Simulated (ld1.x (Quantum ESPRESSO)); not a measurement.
# Cadmium: generating and testing a PAW potential

Aim: build the potential from the settings below, then test how well it stands in for the atom: other configurations, scattering, ghost states and the plane-wave cutoff that it needs.

Program: ld1.x (Quantum ESPRESSO) 7.5. Reference atom: PBE, scalar-relativistic, spherical and spin-unpolarised. All values are calculated.

**1. Starting point**

Typed settings, in words:

```
element                 : cadmium (Cd, Z = 48)
type                    : PAW
frozen core             : [Ar] 3d10
valence charge          : 20
reference configuration : 4s2 4p6 4d10 5s2 5p0
partial waves           : 4s (bound): rcut 1.15, rcutus 1.30 bohr; 5s (bound): rcut 1.15, rcutus 1.30 bohr; 4p (bound): rcut 1.30, rcutus 1.60 bohr; 5p (bound, empty): rcut 1.30, rcutus 1.60 bohr; 4d (bound): rcut 1.20, rcutus 1.60 bohr; 4d channel at 0.8 Ry: rcut 1.20, rcutus 1.60 bohr
local potential         : all-electron potential smoothed inside 1.60 bohr (lloc = -1)
core correction         : Bessel-smoothed model core, default radius (core density twice the valence density)
augmentation charge     : GAUSS, radius 1.20 bohr
```

**2. Generation**

The input, Cd.in:

```
 &input
   title='Cd', zed=48., rel=1, dft='PBE', iswitch=3,
   config='[Kr] 4d10 5s2 5p0',
   nld=3, rlderiv=1.75, eminld=-10.0, emaxld=5.0, deld=0.04
 /
 &inputp
   pseudotype=3, lpaw=.true., tm=.true., lloc=-1, rcloc=1.60,
   nlcc=.true., new_core_ps=.true.,
   which_augfun='GAUSS', rmatch_augfun=1.20,
   file_pseudopw='Cd.UPF', file_wfcaegen='ae.wfc', file_wfcncgen='nc.wfc', file_beta='beta', file_chi='chi', file_wfcusgen='us.wfc'
 /
6
4S  1  0   2.00   0.00  1.15  1.30  0.0
5S  2  0   2.00   0.00  1.15  1.30  0.0
4P  2  1   6.00   0.00  1.30  1.60  0.0
5P  3  1   0.00   0.00  1.30  1.60  0.0
4D  3  2  10.00   0.00  1.20  1.60  0.0
4D  3  2   0.00   0.80  1.20  1.60  0.0
 &test
   configts(1)='4s2 4p6 4d10 5s2 5p0'
 /
```

Command:

```sh
$ ld1.x < Cd.in > Cd.out
```

What the program wrote to Cd.out (without the banner and most projector matrices):

```text
     Program LD1 v.7.5
     --------------------------- All-electron run ----------------------------

     Cd
     scalar relativistic calculation

     atomic number is 48.00
     dft =PBE   lsd =0 sic =0 latt =0  beta=0.20 tr2=1.0E-14
     Exchange-correlation= PBE
                           (   1   4   3   4   0   0   0)
     mesh =1239 r(mesh) =  99.86297 a.u. xmin = -7.00 dx = 0.01250
     1 Ry =  13.60569312 eV, c = 137.03599908

     n l     nl                  e(Ry)          e(Ha)          e(eV)
     1 0     1S 1( 2.00)     -1949.6083      -974.8042    -26525.7728
     2 0     2S 1( 2.00)      -289.4416      -144.7208     -3938.0529
     2 1     2P 1( 6.00)      -259.7080      -129.8540     -3533.5072
     3 0     3S 1( 2.00)       -53.9458       -26.9729      -733.9697
     3 1     3P 1( 6.00)       -44.1926       -22.0963      -601.2706
     4 0     4S 1( 2.00)        -7.7848        -3.8924      -105.9175
     4 1     4P 1( 6.00)        -4.9220        -2.4610       -66.9671
     3 2     3D 1(10.00)       -28.9318       -14.4659      -393.6377
     4 2     4D 1(10.00)        -0.8624        -0.4312       -11.7329
     5 0     5S 1( 2.00)        -0.4159        -0.2080        -5.6592
     5 1     5P 1( 0.00)        -0.0870        -0.0435        -1.1835

     final scf error:  7.0E-15 reached in  26 iterations

     Etot =  -11189.313619 Ry,   -5594.656809 Ha, -152238.367353 eV

     Ekin =   11643.488319 Ry,    5821.744159 Ha,  158417.728944 eV
     Encl =  -27054.241347 Ry,  -13527.120673 Ha, -368091.705440 eV
     Eh   =    4530.042769 Ry,    2265.021385 Ha,   61634.371750 eV
     Exc  =    -308.603360 Ry,    -154.301680 Ha,   -4198.762607 eV

     normalization and overlap integrals

     s(1S/1S) =  1.000000  <r> =   0.0304  <r2> =    0.0012  r(max) =   0.0196
     s(2S/2S) =  1.000000  <r> =   0.1317  <r2> =    0.0204  r(max) =   0.1112
     s(2P/2P) =  1.000000  <r> =   0.1149  <r2> =    0.0161  r(max) =   0.0888
     s(3S/3S) =  1.000000  <r> =   0.3583  <r2> =    0.1468  r(max) =   0.3259
     s(3P/3P) =  1.000000  <r> =   0.3571  <r2> =    0.1480  r(max) =   0.3178
     s(4S/4S) =  1.000000  <r> =   0.8791  <r2> =    0.8757  r(max) =   0.7916
     s(4P/4P) =  1.000000  <r> =   0.9602  <r2> =    1.0567  r(max) =   0.8427
     s(3D/3D) =  1.000000  <r> =   0.3347  <r2> =    0.1333  r(max) =   0.2668
     s(4D/4D) =  1.000000  <r> =   1.2895  <r2> =    2.0329  r(max) =   0.9790
     s(5S/5S) =  1.000000  <r> =   2.8995  <r2> =    9.7602  r(max) =   2.3486
     s(5P/5P) =  1.000000  <r> =   4.5624  <r2> =   25.1869  r(max) =   3.3328

     ------------------------ End of All-electron run ------------------------

     --------------------- Generating PAW atomic setup --------------------

      Generating local potential from pseudized AE potential:
      Matching radius rcloc =   1.6000

      Local pseudo, rcloc= 1.614 Estimated cut-off energy=     9.74 Ry

      Computing core charge for nlcc:

       r > 0.57 : true rho core
      Core charge pseudized with two Bessel functions
      Integrated core pseudo-charge :  17.42
      Wfc-us  4S rcutus= 1.289  Estimated cut-off energy=    32.32 Ry
      Wfc-us  5S rcutus= 1.289  Estimated cut-off energy=    62.89 Ry
      Wfc-us  4P rcutus= 1.614  Estimated cut-off energy=    33.11 Ry
      Wfc-us  5P rcutus= 1.614  Estimated cut-off energy=    61.57 Ry
      Wfc-us  4D rcutus= 1.614  Estimated cut-off energy=    44.82 Ry
      Wfc-us  4D rcutus= 1.614  Estimated cut-off energy=    61.41 Ry

     Required augmentation: GAUSS   radius:    1.200000
     Message from routine us2paw:
     GAUSS augmentation functions are ususally harder than BESSEL; use BESSEL instead unless you have discontinuity in local potential

     Estimated PAW energy = -606.110069 Ryd

     The PAW screened D coefficients
     7.46482     2.47563     0.00000     0.00000     0.00000     0.00000
     2.47563     0.73115     0.00000     0.00000     0.00000     0.00000
     0.00000     0.00000    -2.29773     0.27560     0.00000     0.00000
     0.00000     0.00000     0.27560    -0.10433     0.00000     0.00000
     0.00000     0.00000     0.00000     0.00000    -1.32929    -0.80614
     0.00000     0.00000     0.00000     0.00000    -0.80614    -0.52131

     The PAW descreened D coefficients (US)
    -1.90656    -0.69170     0.00000     0.00000     0.00000     0.00000
    -0.69170    -0.36602     0.00000     0.00000     0.00000     0.00000
     0.00000     0.00000     1.60319    -1.32387     0.00000     0.00000
     0.00000     0.00000    -1.32387    -1.19557     0.00000     0.00000
     0.00000     0.00000     0.00000     0.00000     1.98931     1.28099
     0.00000     0.00000     0.00000     0.00000     1.28099     0.78946

     ------------------- End of pseudopotential generation -------------------

     [... the all-electron block is printed once more ...]


     Computing logarithmic derivative in   1.75079
     Computing logarithmic derivative in   1.75079
     Computing the partial wave expansion
     R is outside the sphere for l=    0 j= 0.00
     R is outside the sphere for l=    0 j= 0.00
     R is outside the sphere for l=    1 j= 0.00
     R is outside the sphere for l=    1 j= 0.00
     R is outside the sphere for l=    2 j= 0.00
     R is outside the sphere for l=    2 j= 0.00

     ---------------------- Testing the pseudopotential ----------------------

     Cd
     scalar relativistic calculation

     atomic number is 48.00   valence charge is 20.00
     dft = SLA  PW   PBX  PBC   lsd =0 sic =0 latt =0  beta=0.20 tr2=1.0E-14
     mesh =1239 r(mesh) =  99.86297 xmin = -7.00 dx = 0.01250

     n l     nl             e AE (Ry)        e PS (Ry)    De AE-PS (Ry)
     1 0     4S   1( 2.00)       -7.78479       -7.78448       -0.00031
     2 1     4P   1( 6.00)       -4.92199       -4.92177       -0.00022
     3 2     4D   1(10.00)       -0.86235       -0.86223       -0.00013
     2 0     5S   1( 2.00)       -0.41595       -0.41591       -0.00004
     3 1     5P   1( 0.00)       -0.08698       -0.08700        0.00002

     eps = 7.8E-15  iter = 12

     Etot =  -11189.313619 Ry,   -5594.656809 Ha, -152238.367353 eV
     Etotps =  -606.110054 Ry,    -303.055027 Ha,   -8246.547391 eV

     Ekin =     444.468488 Ry,     222.234244 Ha,    6047.301857 eV
     Encl =   -1033.222409 Ry,    -516.611204 Ha,  -14057.707019 eV
     Ehrt =     291.247656 Ry,     145.623828 Ha,    3962.626225 eV
     Ecxc =    -308.603789 Ry,    -154.301895 Ha,   -4198.768454 eV
     (Ecc =     -86.586069 Ry,     -43.293034 Ha,   -1178.063481 eV)

     ---------------------- End of pseudopotential test ----------------------
```

Run time: 2.3 s. Hardware: 1 thread of Neoverse-V1, shared host. (Generation and the later configuration tests together.)

All-electron and pseudo partial waves u(r) = r·R(r), from the program's wave files:

```tsv
r (bohr)	4d AE	4d PS
0.080	-0.1650	0.0014
0.160	-0.4268	0.0108
0.240	-0.4681	0.0350
0.320	-0.3087	0.0787
0.400	-0.0533	0.1437
0.480	0.2165	0.2287
0.560	0.4557	0.3294
0.640	0.6462	0.4390
0.720	0.7845	0.5496
0.800	0.8748	0.6525
0.880	0.9249	0.7403
0.960	0.9436	0.8070
1.040	0.9390	0.8494
1.120	0.9178	0.8669
1.200	0.8855	0.8616
1.280	0.8459	0.8378
1.360	0.8022	0.8011
1.440	0.7566	0.7571
1.520	0.7105	0.7107
1.600	0.6650	0.6650
1.680	0.6209	0.6209
1.760	0.5785	0.5785
1.840	0.5383	0.5383
1.920	0.5003	0.5003
2.000	0.4645	0.4645
2.080	0.4310	0.4310
```

**3. Testing the new file in other configurations**

The input, Cd.test.in:

```
 &input
   title='Cd', zed=48., rel=1, dft='PBE', iswitch=2,
   config='[Kr] 4d10 5s2 5p0'
 /
 &test
   file_pseudo='Cd.UPF', nconf=8,
   configts(1)='4s2 4p6 4d10 5s2 5p0',
   configts(2)='4s2 4p6 4d10 5s1 5p0',
   configts(3)='4s2 4p6 4d10 5s0 5p0',
   configts(4)='4s2 4p6 4d9 5s0 5p0',
   configts(5)='4s2 4p6 4d8 5s0 5p0',
   configts(6)='4s2 4p6 4d9 5s2 5p1',
   configts(7)='4s2 4p6 4d9 5s2 5p0',
   configts(8)='4s2 4p6 4d10 5s1 5p1'
 /
```

Command:

```sh
$ ld1.x < Cd.test.in > Cd.test.out
```

Cd.test.out, the pseudopotential blocks:

```text
     ---------------------- Testing the pseudopotential ----------------------

     Cd
     scalar relativistic calculation

     atomic number is 48.00   valence charge is 20.00
     dft =SLA  PW   PBX  PBC   lsd =0 sic =0 latt =0  beta=0.20 tr2=1.0E-14
     mesh =1239 r(mesh) =  99.86297 xmin = -7.00 dx = 0.01250

     n l     nl             e AE (Ry)        e PS (Ry)    De AE-PS (Ry)
     1 0     4S   1( 2.00)       -7.78479       -7.78448       -0.00031
     2 1     4P   1( 6.00)       -4.92199       -4.92177       -0.00022
     3 2     4D   1(10.00)       -0.86235       -0.86223       -0.00013
     2 0     5S   1( 2.00)       -0.41595       -0.41591       -0.00004
     3 1     5P   1( 0.00)       -0.08698       -0.08700        0.00002

     eps = 7.7E-15  iter = 12

     Etot =  -11189.313619 Ry,   -5594.656809 Ha, -152238.367353 eV
     Etotps =  -606.110054 Ry,    -303.055027 Ha,   -8246.547391 eV

     Ekin =     444.468488 Ry,     222.234244 Ha,    6047.301857 eV
     Encl =   -1033.222409 Ry,    -516.611204 Ha,  -14057.707020 eV
     Ehrt =     291.247656 Ry,     145.623828 Ha,    3962.626225 eV
     Ecxc =    -308.603789 Ry,    -154.301895 Ha,   -4198.768454 eV
     (Ecc =     -86.586069 Ry,     -43.293034 Ha,   -1178.063481 eV)

     ---------------------- End of pseudopotential test ----------------------

     ---------------------- Testing the pseudopotential ----------------------

     Cd
     [...]
     n l     nl             e AE (Ry)        e PS (Ry)    De AE-PS (Ry)
     1 0     4S   1( 2.00)       -8.43427       -8.43413       -0.00013
     2 1     4P   1( 6.00)       -5.57265       -5.57255       -0.00010
     3 2     4D   1(10.00)       -1.50745       -1.50742       -0.00003
     2 0     5S   1( 1.00)       -0.95974       -0.95973       -0.00000
     3 1     5P   1( 0.00)       -0.54202       -0.54209        0.00008

     eps = 1.9E-15  iter =  9

     Etot =  -11188.632128 Ry,   -5594.316064 Ha, -152229.095197 eV
     Etotps =  -605.428469 Ry,    -302.714234 Ha,   -8237.273956 eV
     dEtot_ae =       0.681491 Ry
     dEtot_ps =       0.681585 Ry,   Delta E=      -0.000094 Ry

     [...]
     ---------------------- End of pseudopotential test ----------------------

     ---------------------- Testing the pseudopotential ----------------------

     Cd
     [...]
     n l     nl             e AE (Ry)        e PS (Ry)    De AE-PS (Ry)
     1 0     4S   1( 2.00)       -9.17447       -9.17436       -0.00011
     2 1     4P   1( 6.00)       -6.31349       -6.31342       -0.00007
     3 2     4D   1(10.00)       -2.23756       -2.23759        0.00003
     2 0     5S   1( 0.00)       -1.56658       -1.56660        0.00002
     3 1     5P   1( 0.00)       -1.07267       -1.07324        0.00057

     eps = 5.5E-16  iter =  9

     Etot =  -11187.373385 Ry,   -5593.686692 Ha, -152211.969123 eV
     Etotps =  -604.169496 Ry,    -302.084748 Ha,   -8220.144763 eV
     dEtot_ae =       1.940234 Ry
     dEtot_ps =       1.940557 Ry,   Delta E=      -0.000323 Ry

     [...]
     ---------------------- End of pseudopotential test ----------------------

     ---------------------- Testing the pseudopotential ----------------------

     Cd
     [...]
     n l     nl             e AE (Ry)        e PS (Ry)    De AE-PS (Ry)
     1 0     4S   1( 2.00)      -10.39555      -10.39586        0.00031
     2 1     4P   1( 6.00)       -7.51668       -7.51690        0.00021
     3 2     4D   1( 9.00)       -3.36791       -3.36803        0.00012
     2 0     5S   1( 0.00)       -2.37125       -2.37003       -0.00122
     3 1     5P   1( 0.00)       -1.77919       -1.78553        0.00635  !

     eps = 2.6E-15  iter = 18

     Etot =  -11184.579779 Ry,   -5592.289889 Ha, -152173.960183 eV
     Etotps =  -601.375466 Ry,    -300.687733 Ha,   -8182.130047 eV
     dEtot_ae =       4.733840 Ry
     dEtot_ps =       4.734587 Ry,   Delta E=      -0.000748 Ry

     [...]
     ---------------------- End of pseudopotential test ----------------------

     ---------------------- Testing the pseudopotential ----------------------

     Cd
     [...]
     n l     nl             e AE (Ry)        e PS (Ry)    De AE-PS (Ry)
     1 0     4S   1( 2.00)      -11.72217      -11.72336        0.00119
     2 1     4P   1( 6.00)       -8.82086       -8.82183        0.00097
     3 2     4D   1( 8.00)       -4.59522       -4.59581        0.00059
     2 0     5S   1( 0.00)       -3.24650       -3.28317        0.03667  !
     3 1     5P   1( 0.00)       -2.56540       -2.59507        0.02967  !

     eps = 9.5E-15  iter = 16

     Etot =  -11180.606266 Ry,   -5590.303133 Ha, -152119.897787 eV
     Etotps =  -597.401040 Ry,    -298.700520 Ha,   -8128.055228 eV
     dEtot_ae =       8.707353 Ry
     dEtot_ps =       8.709013 Ry,   Delta E=      -0.001661 Ry

     [...]
     ---------------------- End of pseudopotential test ----------------------

     ---------------------- Testing the pseudopotential ----------------------

     Cd
     [...]
     n l     nl             e AE (Ry)        e PS (Ry)    De AE-PS (Ry)
     1 0     4S   1( 2.00)       -8.26695       -8.26663       -0.00033
     2 1     4P   1( 6.00)       -5.38927       -5.38871       -0.00057
     3 2     4D   1( 9.00)       -1.26867       -1.26804       -0.00063
     2 0     5S   1( 2.00)       -0.58792       -0.58748       -0.00044
     3 1     5P   1( 1.00)       -0.18563       -0.18572        0.00008

     eps = 9.7E-15  iter = 16

     Etot =  -11188.384156 Ry,   -5594.192078 Ha, -152225.721371 eV
     Etotps =  -605.180787 Ry,    -302.590393 Ha,   -8233.904068 eV
     dEtot_ae =       0.929463 Ry
     dEtot_ps =       0.929267 Ry,   Delta E=       0.000195 Ry

     [...]
     ---------------------- End of pseudopotential test ----------------------

     ---------------------- Testing the pseudopotential ----------------------

     Cd
     [...]
     n l     nl             e AE (Ry)        e PS (Ry)    De AE-PS (Ry)
     1 0     4S   1( 2.00)       -8.80570       -8.80724        0.00154
     2 1     4P   1( 6.00)       -5.92836       -5.92940        0.00104
     3 2     4D   1( 9.00)       -1.80616       -1.80676        0.00060
     2 0     5S   1( 2.00)       -1.07221       -1.07235        0.00014
     3 1     5P   1( 0.00)       -0.61331       -0.61398        0.00067

     eps = 2.0E-15  iter = 18

     Etot =  -11187.992505 Ry,   -5593.996252 Ha, -152220.392685 eV
     Etotps =  -604.788705 Ry,    -302.394353 Ha,   -8228.569527 eV
     dEtot_ae =       1.321114 Ry
     dEtot_ps =       1.321349 Ry,   Delta E=      -0.000235 Ry

     [...]
     ---------------------- End of pseudopotential test ----------------------

     ---------------------- Testing the pseudopotential ----------------------

     Cd
     [...]
     n l     nl             e AE (Ry)        e PS (Ry)    De AE-PS (Ry)
     1 0     4S   1( 2.00)       -7.93034       -7.92995       -0.00039
     2 1     4P   1( 6.00)       -5.06808       -5.06778       -0.00031
     3 2     4D   1(10.00)       -1.00419       -1.00402       -0.00017
     2 0     5S   1( 1.00)       -0.50918       -0.50911       -0.00007
     3 1     5P   1( 1.00)       -0.15257       -0.15255       -0.00002

     eps = 8.6E-16  iter = 11

     Etot =  -11188.970706 Ry,   -5594.485353 Ha, -152233.701793 eV
     Etotps =  -605.767134 Ry,    -302.883567 Ha,   -8241.881727 eV
     dEtot_ae =       0.342912 Ry
     dEtot_ps =       0.342920 Ry,   Delta E=      -0.000008 Ry

     [...]
     ---------------------- End of pseudopotential test ----------------------
```

Excitation and ionisation energies from 4s2 4p6 4d10 5s2 5p0, with the error of the potential.

| valence configuration | charge | ΔE all-electron (eV) | error AE − PS (meV) |
| --- | --- | --- | --- |
| 4s2 4p6 4d10 5s1 5p0 | +1 | 9.272 | -1.3 |
| 4s2 4p6 4d10 5s0 5p0 | +2 | 26.398 | -4.4 |
| 4s2 4p6 4d9 5s0 5p0 | +3 | 64.407 | -10 |
| 4s2 4p6 4d8 5s0 5p0 | +4 | 118.470 | -23 |
| 4s2 4p6 4d9 5s2 5p1 | 0 | 12.646 | +2.7 |
| 4s2 4p6 4d9 5s2 5p0 | +1 | 17.975 | -3.2 |
| 4s2 4p6 4d10 5s1 5p1 | 0 | 4.666 | -0.1 |

**4. Does it scatter like the atom?**

Taken from the files of the generation run. The phase is arctan(r·u′/u) with u = r·R, unwrapped, with energies in Ry. A pole is an energy at which the radial function vanishes at the test radius. The pseudo phase is shifted by a multiple of π to meet the all-electron one at the reference energy. Levels narrower than the energy grid can be missing from the poles. Left out: s, p, where the overlap operator is not positive , so their phases aren't trusted. The last column is the largest difference on the grid between −1 and +1 Ry.

| channel | radius (bohr) | reference (Ry) | poles AE | poles PS | window around the reference with phases within 0.05 rad (Ry) | largest difference near zero (rad) |
| --- | --- | --- | --- | --- | --- | --- |
| d | 1.75 | -0.86 | 0.41 | 0.41 | the whole range | 0.000 |

Phases (rad) along the scan:

```tsv
E (Ry)	d AE	d PS
-10.00	1.385	1.385
-9.52	1.380	1.380
-9.04	1.375	1.375
-8.56	1.369	1.369
-8.08	1.362	1.362
-7.60	1.354	1.354
-7.12	1.346	1.346
-6.64	1.336	1.336
-6.16	1.325	1.325
-5.68	1.312	1.312
-5.20	1.296	1.296
-4.72	1.277	1.277
-4.24	1.253	1.253
-3.76	1.221	1.221
-3.28	1.176	1.176
-2.80	1.106	1.106
-2.32	0.984	0.984
-1.84	0.713	0.713
-1.36	-0.035	-0.035
-0.88	-0.978	-0.977
-0.40	-1.350	-1.350
0.08	-1.507	-1.507
0.56	-1.595	-1.595
1.04	-1.655	-1.655
1.52	-1.702	-1.702
2.00	-1.744	-1.744
2.48	-1.784	-1.784
2.96	-1.826	-1.826
3.44	-1.873	-1.873
3.92	-1.930	-1.930
4.40	-2.002	-2.003
4.88	-2.102	-2.102
```

**5. Plane-wave convergence, by spherical Bessel functions**

This step uses the generator's waves and projectors in a separate script. Basis: spherical Bessel functions vanishing at 20 bohr, q² up to the cutoff; potential fixed at the reference.

No cutoffs are read. The overlap operator is not positive in s, p (lowest eigenvalue -0.454), so the test is not defined there. The ghost test is not conclusive.

**6. Results**

```
                                                quantity                             value
                                                 cutoffs                    not determined
                                            bound ghosts                    not determined
                            largest test error (AE − PS)  -23 meV, for 4s2 4p6 4d8 5s0 5p0
largest phase difference near zero energy, channels read                         0.000 rad
         lowest eigenvalue of the overlap (Bessel basis)                        -0.454 (s)
```

**Reading.** The overlap operator is not positive definite in s, p, so a plane-wave run would break down once the basis is large enough. The worst unpolarised test, 4s2 4p6 4d8 5s0 5p0, is off by 23 meV on 118.5 eV; by total energies transferability rates as good. No cutoffs are read. Ghosts could not be judged. Near zero energy the phases of the channels with partial waves that could be evaluated agree within 0.001 rad. All of this concerns the isolated atom, not yet a solid.
